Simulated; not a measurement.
# Ti2W3: further runs on a relaxed guess, part 3 of 4

This session takes a relaxed cell of Ti2W3 and sets out to compute bands, density of states and charges, tighten the relaxation, compute its phonons and repeat the electronic structure at other levels of theory.

DFT PBE, scalar-relativistic, plane waves, PAW.

**5. Force constants and dispersion**

File input.yaml:

```yaml
crystal:
  lattice:
    - [2.2534303813, 1.3010186539, 4.5914349147]
    - [-2.2534303813, 1.3010186539, 4.5914349147]
    - [0.0, -2.6020372578, 4.5914349289]
  atoms:
    - { symbol: Ti, position: [0.7976415517, 0.7976415517, 0.7976415517] }
    - { symbol: Ti, position: [0.2023584483, 0.2023584483, 0.2023584483] }
    - { symbol: W, position: [0.4028320121, 0.4028320121, 0.4028320121] }
    - { symbol: W, position: [0.5971679879, 0.5971679879, 0.5971679879] }
    - { symbol: W, position: [0.0, 0.0, 0.0] }
basis:
  ecutwfc: 420
kpoints:
  mp_grid: { grid: [12, 12, 12] }
hamiltonian:
  xc: pbe
scf:
  occupations: { method: fermi_dirac, width: 0.15 }
output:
  eigenvalues: true
phonons:
  method: dfpt
  eigenvectors: true
  qmesh: [2, 2, 2]
  temperatures: { t_max: 1000, t_step: 100 }
  qpath:
    path:
      - [[0.0, 0.0, 0.0], [0.5, 0.5, 0.5], [0.77980559, 0.22019441, 0.5]]
      - [[0.5, -0.22019441, 0.22019441], [0.5, 0.0, 0.0], [0.0, 0.0, 0.0], [0.3600972, -0.3600972, 0.0]]
      - [[0.6399028, 0.0, 0.3600972], [0.5, 0.0, 0.5], [0.0, 0.0, 0.0]]
    npoints: 8
```

The run is started by

```bash
$ dft run input.yaml --threads 1 --pin off --max-ram 3072MiB --backend cpu --events-out ev --progress --plain --runs-dir out
```

The log of the run:

```text
Warning: phonons: the dynamical matrix that this run interpolates holds no multipole term above the dipole-dipole one, and a site of this crystal is no centre of inversion, so its interpolated transverse optical and acoustic branches and sound speeds can stay off near Gamma, and the density of states and the thermodynamics with them. What a run solves at a wave vector of phonons.qpoints, Gamma apart, where the deck admits one, is free of this, and under fd what a larger phonons.supercell samples
Warning: RAYON_NUM_THREADS=1 ignored (pool sized by the plan → 1); use --threads N
band count auto-derived: 41 (N_el = 66.0; filled up to band 33; 40 by the electrons, moments and atoms)
Engine: dft, x86_64-unknown-linux-gnu
Pseudopotentials: kind: paw
Pseudopotential: Ti, paw, valence charge 12, recommended cutoff 420 eV (normal), Ti.paw
Pseudopotential: W, paw, valence charge 14, recommended cutoff 420 eV (normal), W.paw
Functional definition: PBE
  parameter kappa = 0.804
  parameter beta = 0.06672455060314922
  exchange = pbe_x(kappa = kappa, mu = beta*pi^2/3)
  correlation = pbe_c(beta = beta)
Crystal: 5 atoms, lattice volume = 80.766 Å³
Basis set: ecut = 420 eV, 1599 PW (Γ), exchange–correlation on 72×72×72 points (8 copies of the dense FFT grid, shifted against one another)
Bands: 41, of which v1, the nominal top of the filled ones, is band 33 counted from 1 (32 counted from 0)
Symmetry: 12 space group operations
k-points: 189 of 1728
Non-local potential: Ti, projectors of the file, l = 0: 3, l = 1: 2, l = 2: 3, l = 3: 1
Non-local potential: W, projectors of the file, l = 0: 3, l = 1: 2, l = 2: 2, l = 3: 1
PAW form: soft (Blöchl's): semilocal exchange-correlation on the pseudo side does not see the compensation charge
PAW one-centre angular grid: Ti, 590 points (default); XC on 64 Gauss nodes
PAW one-centre angular grid: W, 590 points (default); XC on 64 Gauss nodes
Initial density: superposition of atomic densities (neutral atoms: chi_scale 0, normalization atom), corrected by the library's trained network
Initial wavefunctions: pseudopotential atomic-orbital guess
Functional: x = pbe(κ = 0.804, μ = 0.2195149727645171), c = pbe(β = 0.06672455060314922)
SCF iter   1: F=—  HF=-36154.307138 eV  |F-HF|=—  |Δ(HF+E_count)|=         —  Δρ=6.84e-3  dr2=9.18e-2  ethr=1.77e-3  ⟨swp⟩=4.0  Hψ=28559  notcnv=0
preconditioner: auto → Kerker (q_TF=auto, 2.638 Å⁻¹)  [metal: Δε(μ)=0.004 eV  Ē_g=4.252 eV  σ=0.150 eV  W_gap=0.01  n_scr=20 (ndim 8)  ℏωp=21.1 eV  f_vac=0.000  D(μ)=5.41/eV (n_scr^D=58)]
SCF iter   2: F=—  HF=-36154.298653 eV  |F-HF|=—  |Δ(HF+E_count)|=   8.48e-3  Δρ=3.47e-3  dr2=2.41e-2  ethr=1.39e-4  ⟨swp⟩=1.0  Hψ=9261  notcnv=0
SCF iter   3: F=—  HF=-36154.295596 eV  |F-HF|=—  |Δ(HF+E_count)|=   3.06e-3  Δρ=4.32e-4  dr2=1.84e-4  ethr=3.65e-5  ⟨swp⟩=2.0  Hψ=9290  notcnv=0
SCF iter   4: F=—  HF=-36154.295573 eV  |F-HF|=—  |Δ(HF+E_count)|=   2.36e-5  Δρ=7.36e-5  dr2=7.21e-6  ethr=2.79e-7  ⟨swp⟩=2.0  Hψ=10367  notcnv=0
SCF iter   5: F=—  HF=-36154.295570 eV  |F-HF|=—  |Δ(HF+E_count)|=   2.35e-6  Δρ=1.82e-5  dr2=2.98e-7  ethr=1.09e-8  ⟨swp⟩=2.0  Hψ=10232  notcnv=0
SCF iter   6: F=—  HF=-36154.295570 eV  |F-HF|=—  |Δ(HF+E_count)|=   7.65e-7  Δρ=4.48e-6  dr2=1.29e-8  ethr=4.51e-10  ⟨swp⟩=2.0  Hψ=11131  notcnv=0
SCF iter   7: F=—  HF=-36154.295570 eV  |F-HF|=—  |Δ(HF+E_count)|=  9.82e-10  Δρ=1.17e-6  dr2=1.24e-9  ethr=1.96e-11  ⟨swp⟩=2.1  Hψ=11839  notcnv=0
SCF iter   8: F=—  HF=-36154.295570 eV  |F-HF|=—  |Δ(HF+E_count)|=  1.75e-10  Δρ=2.13e-7  dr2=1.58e-11  ethr=1.87e-12  ⟨swp⟩=2.0  Hψ=11392  notcnv=0
SCF iter   9: F=-36154.295570 eV  HF=-36154.295570 eV  |F-HF|=0.00e0  |Δ(HF+E_count)|=  7.28e-12  Δρ=4.54e-8  dr2=1.65e-12  ethr=1.00e-12  ⟨swp⟩=5.3  Hψ=30967  notcnv=0
the search or the solves at the SCF's close seem to have found levels that the self-consistency loop had missed (the run counts 1). By its estimate they hold 1.28e-12 electrons. The energies and the density leave them out; if the run goes on with those levels, later outputs use occupations computed again with them
SCF 1 converged in 9 iterations: F = -36154.295570 eV  dr2 = 1.65e-12
Initial density: read from a saved state, or passed on in memory by an earlier SCF of this step, an earlier step, the calling program or the single point that the run made first
iter 1 solved again at ethr=4.10e-9 eV; its pass at ethr=3.10e-3 eV (dr2=2.71e-6 eV) is discarded
SCF iter   1: F=—  HF=-36154.295570 eV  |F-HF|=—  |Δ(HF+E_count)|=         —  Δρ=9.30e-8  dr2=7.25e-12  ethr=4.10e-9  ⟨swp⟩=4.2  Hψ=53249  notcnv=0
eigensolver tolerance schedule: the retry pair's looser diagonalisation over-reported the residual by 373526.75 of it (diagonalisation noise at 0.98 of the residual, at the tolerance the schedule requests for it); recorded, not acted on — ethr = c·dr2/N_el stays at c = 1.0e-1
preconditioner: auto → Kerker (q_TF=auto, 2.638 Å⁻¹)  [metal: Δε(μ)=0.002 eV  Ē_g=4.237 eV  σ=0.150 eV  W_gap=0.00  n_scr=20 (ndim 8)  ℏωp=21.1 eV  f_vac=0.000  D(μ)=5.50/eV (n_scr^D=58)]
iter 2 did not close the SCF: its close was put off for the readings that it lacked (scf_convergence_deferred on its scf_iter line)
SCF iter   2: F=-36154.295570 eV  HF=-36154.295570 eV  |F-HF|=1.46e-11  |Δ(HF+E_count)|=   1.47e-7  Δρ=3.31e-8  dr2=5.53e-13  ethr=1.00e-12  ⟨swp⟩=3.0  Hψ=15715  notcnv=0
iter 3 did not close the SCF: its close was put off for the readings that it lacked (scf_convergence_deferred on its scf_iter line)
SCF iter   3: F=-36154.295570 eV  HF=-36154.295570 eV  |F-HF|=0.00e0  |Δ(HF+E_count)|=    0.00e0  Δρ=2.26e-8  dr2=2.57e-13  ethr=1.00e-12  ⟨swp⟩=1.0  Hψ=7749  notcnv=0
iter 4 did not close the SCF: its close was put off for the readings that it lacked (scf_convergence_deferred on its scf_iter line)
SCF iter   4: F=-36154.295570 eV  HF=-36154.295570 eV  |F-HF|=1.46e-11  |Δ(HF+E_count)|=  1.46e-11  Δρ=3.21e-9  dr2=3.97e-15  ethr=1.00e-12  ⟨swp⟩=1.0  Hψ=7749  notcnv=0
iter 5 did not close the SCF: its close was put off for the readings that it lacked (scf_convergence_deferred on its scf_iter line)
SCF iter   5: F=-36154.295570 eV  HF=-36154.295570 eV  |F-HF|=1.46e-11  |Δ(HF+E_count)|=    0.00e0  Δρ=8.52e-10  dr2=3.73e-16  ethr=1.00e-12  ⟨swp⟩=1.0  Hψ=7749  notcnv=0
SCF iter   6: F=-36154.295570 eV  HF=-36154.295570 eV  |F-HF|=7.28e-12  |Δ(HF+E_count)|=  1.46e-11  Δρ=4.34e-10  dr2=1.29e-16  ethr=1.00e-12  ⟨swp⟩=1.0  Hψ=16315  notcnv=0
SCF 2 converged in 6 iterations: F = -36154.295570 eV  dr2 = 1.29e-16
phonons: the bands overlap, so this run is a metal and interpolates without the dipole-dipole term. If the crystal is really an insulator or semiconductor, its LO-TO splitting is missing
NSCF: frozen V_eff on 189 k-points
NSCF: frozen V_eff on 476 k-points
DFPT response loops at q = (0, 0, 0) (fractional): preconditioner auto → Kerker (q_TF=auto, 2.638 Å⁻¹) (partly filled bands, converged f_vac=0.000); β = 1.00, the filter's whole step (`scf.mixing.beta` (0.50) is not read by the response loops under this deck's `scf.mixing.preconditioner`; to damp them name `kerker` or `kerker_dos`, under which they read `scf.mixing.beta`, and type it under 1.00, their step now; both keys bind the ground state too); Broyden in place of MSR1
the response loops of the zone centre start from zero, take more passes and end by a threshold: the memory limit or budget leaves too little room for the subspace of the ground state's own states beside the solves, or none could be made (phonons.method)
```

It took 26 min on 1 thread of Intel Xeon Platinum 8375C at 2.90GHz (Ice Lake), shared host.

It was stopped at the time limit.

**6. Phonons at the zone centre**

input.yaml, as its differences from that of step 5:

```diff
@@ -24,9 +24 @@
   eigenvectors: true
-  qmesh: [2, 2, 2]
-  temperatures: { t_max: 1000, t_step: 100 }
-  qpath:
-    path:
-      - [[0.0, 0.0, 0.0], [0.5, 0.5, 0.5], [0.77980559, 0.22019441, 0.5]]
-      - [[0.5, -0.22019441, 0.22019441], [0.5, 0.0, 0.0], [0.0, 0.0, 0.0], [0.3600972, -0.3600972, 0.0]]
-      - [[0.6399028, 0.0, 0.3600972], [0.5, 0.0, 0.5], [0.0, 0.0, 0.0]]
-    npoints: 8
```

The run is started by

```bash
$ dft run input.yaml --threads 1 --pin off --max-ram 3072MiB --backend cpu --events-out ev --progress --plain --runs-dir out
```

The log of the run:

```text
Warning: RAYON_NUM_THREADS=1 ignored (pool sized by the plan → 1); use --threads N
band count auto-derived: 41 (N_el = 66.0; filled up to band 33; 40 by the electrons, moments and atoms)
[... 9 set-up lines as earlier in the session ...]
Crystal: 5 atoms, lattice volume = 80.766 Å³
Basis set: ecut = 420 eV, 1599 PW (Γ), exchange–correlation on 72×72×72 points (8 copies of the dense FFT grid, shifted against one another)
Bands: 41, of which v1, the nominal top of the filled ones, is band 33 counted from 1 (32 counted from 0)
[... 1 set-up line as earlier in the session ...]
k-points: 476 of 1728 (irreducible under 2 space group operations, time reversal used)
[... 8 set-up lines as earlier in the session ...]
SCF iter   1: F=—  HF=-36154.307129 eV  |F-HF|=—  |Δ(HF+E_count)|=         —  Δρ=6.84e-3  dr2=9.18e-2  ethr=1.77e-3  ⟨swp⟩=4.0  Hψ=71767  notcnv=0
preconditioner: auto → Kerker (q_TF=auto, 2.638 Å⁻¹)  [metal: Δε(μ)=0.004 eV  Ē_g=4.252 eV  σ=0.150 eV  W_gap=0.01  n_scr=20 (ndim 8)  ℏωp=21.1 eV  f_vac=0.000  D(μ)=5.41/eV (n_scr^D=58)]
SCF iter   2: F=—  HF=-36154.298654 eV  |F-HF|=—  |Δ(HF+E_count)|=   8.48e-3  Δρ=3.47e-3  dr2=2.41e-2  ethr=1.39e-4  ⟨swp⟩=1.0  Hψ=23324  notcnv=0
SCF iter   3: F=—  HF=-36154.295597 eV  |F-HF|=—  |Δ(HF+E_count)|=   3.06e-3  Δρ=4.32e-4  dr2=1.84e-4  ethr=3.65e-5  ⟨swp⟩=2.0  Hψ=23471  notcnv=0
SCF iter   4: F=—  HF=-36154.295574 eV  |F-HF|=—  |Δ(HF+E_count)|=   2.34e-5  Δρ=7.34e-5  dr2=7.12e-6  ethr=2.79e-7  ⟨swp⟩=2.0  Hψ=26167  notcnv=0
SCF iter   5: F=—  HF=-36154.295570 eV  |F-HF|=—  |Δ(HF+E_count)|=   4.29e-6  Δρ=1.81e-5  dr2=2.95e-7  ethr=1.08e-8  ⟨swp⟩=2.0  Hψ=25744  notcnv=0
SCF iter   6: F=—  HF=-36154.295570 eV  |F-HF|=—  |Δ(HF+E_count)|=   6.92e-8  Δρ=4.46e-6  dr2=1.27e-8  ethr=4.48e-10  ⟨swp⟩=2.0  Hψ=28113  notcnv=0
SCF iter   7: F=—  HF=-36154.295570 eV  |F-HF|=—  |Δ(HF+E_count)|=  9.75e-10  Δρ=1.18e-6  dr2=1.27e-9  ethr=1.92e-11  ⟨swp⟩=2.1  Hψ=29763  notcnv=0
SCF iter   8: F=—  HF=-36154.295570 eV  |F-HF|=—  |Δ(HF+E_count)|=  2.04e-10  Δρ=2.11e-7  dr2=1.56e-11  ethr=1.92e-12  ⟨swp⟩=2.0  Hψ=28722  notcnv=0
SCF iter   9: F=-36154.295570 eV  HF=-36154.295570 eV  |F-HF|=7.28e-12  |Δ(HF+E_count)|=  1.46e-11  Δρ=4.54e-8  dr2=1.71e-12  ethr=1.00e-12  ⟨swp⟩=5.3  Hψ=78040  notcnv=0
the search or the solves at the SCF's close seem to have found levels that the self-consistency loop had missed (the run counts 2). By its estimate they hold 1.28e-12 electrons. The energies and the density leave them out; if the run goes on with those levels, later outputs use occupations computed again with them
SCF 1 converged in 9 iterations: F = -36154.295570 eV  dr2 = 1.71e-12
DFPT response loops at Γ: preconditioner auto → Kerker (q_TF=auto, 2.638 Å⁻¹) (partly filled bands, converged f_vac=0.000); β = 1.00, the filter's whole step (`scf.mixing.beta` (0.50) is not read by the response loops under this deck's `scf.mixing.preconditioner`; to damp them name `kerker` or `kerker_dos`, under which they read `scf.mixing.beta`, and type it under 1.00, their step now; both keys bind the ground state too); Broyden in place of MSR1
the response loops of the zone centre start from zero, take more passes and end by a threshold: the memory limit or budget leaves too little room for the subspace of the ground state's own states beside the solves, or none could be made (phonons.method)
```

Run time: 8.8 min. Hardware: 1 thread of Intel Xeon Platinum 8375C at 2.90GHz (Ice Lake), shared host.

It was stopped at the time limit.

(Continued in part 4 of 4.)
